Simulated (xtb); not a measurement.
**CH3ClF2Ge (SMILES F[CH](F)[GeH2][Cl]): GFN2-xTB**

Aim: the vertical ionisation energy of CH3ClF2Ge at GFN2-xTB, from 2 runs. 

The results are computed with xtb 6.7.1.

19 further runs of the same task are left out: 19 set aside as unsound or not needed.

## Step 1: The molecule

CH3ClF2Ge: 8 atoms, total charge 0, spin state singlet. As SMILES, `F[CH](F)[GeH2][Cl]`. Geometry: a GFN2-xTB relaxation, a rough one for these elements and not checked as a minimum. This is one conformer, not always the lowest.

Bond lengths: F1–C2 1.359 Å, C2–F3 1.356 Å, C2–Ge4 2.024 Å, Ge4–Cl5 2.091 Å, C2–H6 1.098 Å, Ge4–H7 1.506 Å, Ge4–H8 1.509 Å. Some angles: F1–C2–F3 106.5°, F1–C2–Ge4 108.7°, F3–C2–Ge4 110.1°, C2–Ge4–Cl5 106.5°, F1–C2–H6 107.4°, F3–C2–H6 107.3°, Ge4–C2–H6 116.3°, C2–Ge4–H7 108.6°, C2–Ge4–H8 109.5°, Cl5–Ge4–H7 110.4°.

## Step 2: Energy and forces at GFN2-xTB

coord

```
$coord
      0.199517284238     -1.453123800792      3.358383474162  f
      1.341081938863     -0.233078820211      1.408620750557  c
      3.303468032981     -1.708936026283      0.673082651069  f
     -1.175088396076      0.133773712362     -1.448947506057  ge
     -2.923255136706      3.643769913503     -0.957505330087  cl
      2.139925863526      1.528127030679      2.162319118103  h
     -3.086754241009     -1.965315169611     -1.251376639727  h
      0.201104654183      0.054783160353     -3.944576518021  h
$end
```

Started as:

```console
xtb --grad -- coord | tee coord.out
```

Output:

```text
* xtb version 6.7.1
[...]
          :  # basis functions                  35          :
[...]
          :  # electrons                        32          :
[...]
          :  Hamiltonian                  GFN2-xTB          :
[...]
          :  net charge                          0          :
          :  unpaired electrons                  0          :
[...]
   *** convergence criteria satisfied after 13 iterations ***
[...]
         ::                     SUMMARY                     ::
         :::::::::::::::::::::::::::::::::::::::::::::::::::::
         :: total energy             -19.650081138113 Eh    ::
         :: gradient norm              0.000827044276 Eh/a0 ::
         :: HOMO-LUMO gap              7.142055594965 eV    ::
         ::.................................................::
         :: SCC energy               -19.703987921494 Eh    ::
         :: -> isotropic ES            0.020708397931 Eh    ::
         :: -> anisotropic ES          0.000698413093 Eh    ::
         :: -> anisotropic XC         -0.008098650278 Eh    ::
         :: -> dispersion             -0.004585366343 Eh    ::
         :: repulsion energy           0.053906783382 Eh    ::
         :: add. restraining           0.000000000000 Eh    ::
         :: total charge               0.000000000000 e     ::
         :::::::::::::::::::::::::::::::::::::::::::::::::::::
[...]
        16        2.0000           -0.4355145             -11.8510 (HOMO)
        17                         -0.1730488              -4.7089 (LUMO)
[...]
     #   Z          covCN         q      C6AA      α(0)
     1   9 f        0.796    -0.215    11.387     3.986
     2   6 c        3.365     0.230    20.616     7.115
     3   9 f        0.794    -0.216    11.396     3.988
     4  32 ge       3.584     0.181   168.914    23.375
     5  17 cl       0.817    -0.112   102.533    15.490
     6   1 h        0.923     0.061     2.185     2.312
     7   1 h        0.937     0.038     2.470     2.457
     8   1 h        0.936     0.031     2.564     2.504
[...]
     #   Z sym  total        # sym  WBO       # sym  WBO       # sym  WBO
 ---------------------------------------------------------------------------
     1   9 f    1.089 --     2 c    0.952
     2   6 c    3.784 --     3 f    0.955     6 h    0.953     1 f    0.952
                             4 ge   0.764
     3   9 f    1.085 --     2 c    0.955
     4  32 ge   3.791 --     5 cl   1.255     7 h    0.816     8 h    0.815
                             2 c    0.764
     5  17 cl   1.414 --     4 ge   1.255
     6   1 h    0.996 --     2 c    0.953
     7   1 h    0.999 --     4 ge   0.816
     8   1 h    0.999 --     4 ge   0.815
 ---------------------------------------------------------------------------
[...]
molecular dipole:
                 x           y           z       tot (Debye)
 q only:       -0.313       0.265      -0.736
   full:       -0.210       0.425      -0.542       1.830
molecular quadrupole (traceless):
[...]
          | TOTAL ENERGY              -19.650081138113 Eh   |
          | GRADIENT NORM               0.000827044276 Eh/α |
          | HOMO-LUMO GAP               7.142055594965 eV   |
           -------------------------------------------------
[...]
```

Standard error:

```text
normal termination of xtb
```

It took 0.034 s on 1 thread of Intel Xeon Platinum 8375C at 2.90GHz (Ice Lake), shared host.

## Step 3: The doublet cation, same level

mol.xyz

```xyz
8
CH3ClF2Ge
F      0.10558000    -0.76896000     1.77718000
C      0.70967000    -0.12334000     0.74541000
F      1.74812000    -0.90433000     0.35618000
Ge    -0.62183000     0.07079000    -0.76675000
Cl    -1.54692000     1.92820000    -0.50669000
H      1.13240000     0.80865000     1.14425000
H     -1.63344000    -1.04000000    -0.66220000
H      0.10642000     0.02899000    -2.08738000
```

Started as:

```console
xtb mol.xyz --chrg 1 -u 1 --grad --json | tee mol.out
```

Output, shortened:

```text
* xtb version 6.7.1
[...]
          :  # basis functions                  35          :
[...]
          :  # electrons                        31          :
[...]
          :  Hamiltonian                  GFN2-xTB          :
[...]
          :  net charge                          1          :
          :  unpaired electrons                  1          :
[...]
   *** convergence criteria satisfied after 23 iterations ***
[...]
         ::                     SUMMARY                     ::
         :::::::::::::::::::::::::::::::::::::::::::::::::::::
         :: total energy             -19.106118406635 Eh    ::
         :: gradient norm              0.073571248407 Eh/a0 ::
         :: HOMO-LUMO gap              7.420410470299 eV    ::
         ::.................................................::
         :: SCC energy               -19.160025190018 Eh    ::
         :: -> isotropic ES            0.117895143808 Eh    ::
         :: -> anisotropic ES         -0.002126498690 Eh    ::
         :: -> anisotropic XC         -0.010087002490 Eh    ::
         :: -> dispersion             -0.003894706538 Eh    ::
         :: repulsion energy           0.053906783383 Eh    ::
         :: add. restraining           0.000000000000 Eh    ::
         :: total charge               1.000000000000 e     ::
         :::::::::::::::::::::::::::::::::::::::::::::::::::::
[...]
        16        1.1214           -0.6524996             -17.7554 (HOMO)
        17                         -0.3798046             -10.3350 (LUMO)
[...]
molecular dipole:
                 x           y           z       tot (Debye)
 q only:       -0.824       0.874      -0.918
   full:       -0.921       1.305      -0.759       4.495
molecular quadrupole (traceless):
[...]
          | TOTAL ENERGY              -19.106118406635 Eh   |
          | GRADIENT NORM               0.073571248407 Eh/α |
          | HOMO-LUMO GAP               7.420410470299 eV   |
           -------------------------------------------------
[...]
```

Standard error:

```text
normal termination of xtb
```

Run time: 0.038 s. Hardware: 1 thread of Intel Xeon Platinum 8375C at 2.90GHz (Ice Lake), shared host.

## Step 4: What came out

Level: GFN2-xTB.

```
                                          quantity          value
                   singlet CH3ClF2Ge: total energy   -19.65008 Eh
                  singlet CH3ClF2Ge: dipole moment         1.83 D
                    singlet CH3ClF2Ge: HOMO energy      -11.85 eV
                    singlet CH3ClF2Ge: LUMO energy       -4.71 eV
                  singlet CH3ClF2Ge: HOMO–LUMO gap        7.14 eV
              singlet CH3ClF2Ge: dispersion energy  -12.04 kJ/mol
       singlet CH3ClF2Ge: largest force on an atom     0.026 eV/Å
 singlet CH3ClF2Ge: mean polarisability (D4 model)     61.2 bohr³
                      doublet cation: total energy   -19.10612 Eh
       doublet cation: HOMO energy (partly filled)      -17.76 eV
                       doublet cation: LUMO energy      -10.34 eV
                 doublet cation: dispersion energy  -10.23 kJ/mol
          doublet cation: largest force on an atom     2.955 eV/Å
    doublet cation: mean polarisability (D4 model)     57.9 bohr³
vertical ionisation energy (to the doublet cation)      14.802 eV
```

What this shows: Removing an electron at fixed nuclei costs 14.80 eV (1428 kJ/mol). No empirical shift is applied, and without it xTB methods put this difference several eV too high.
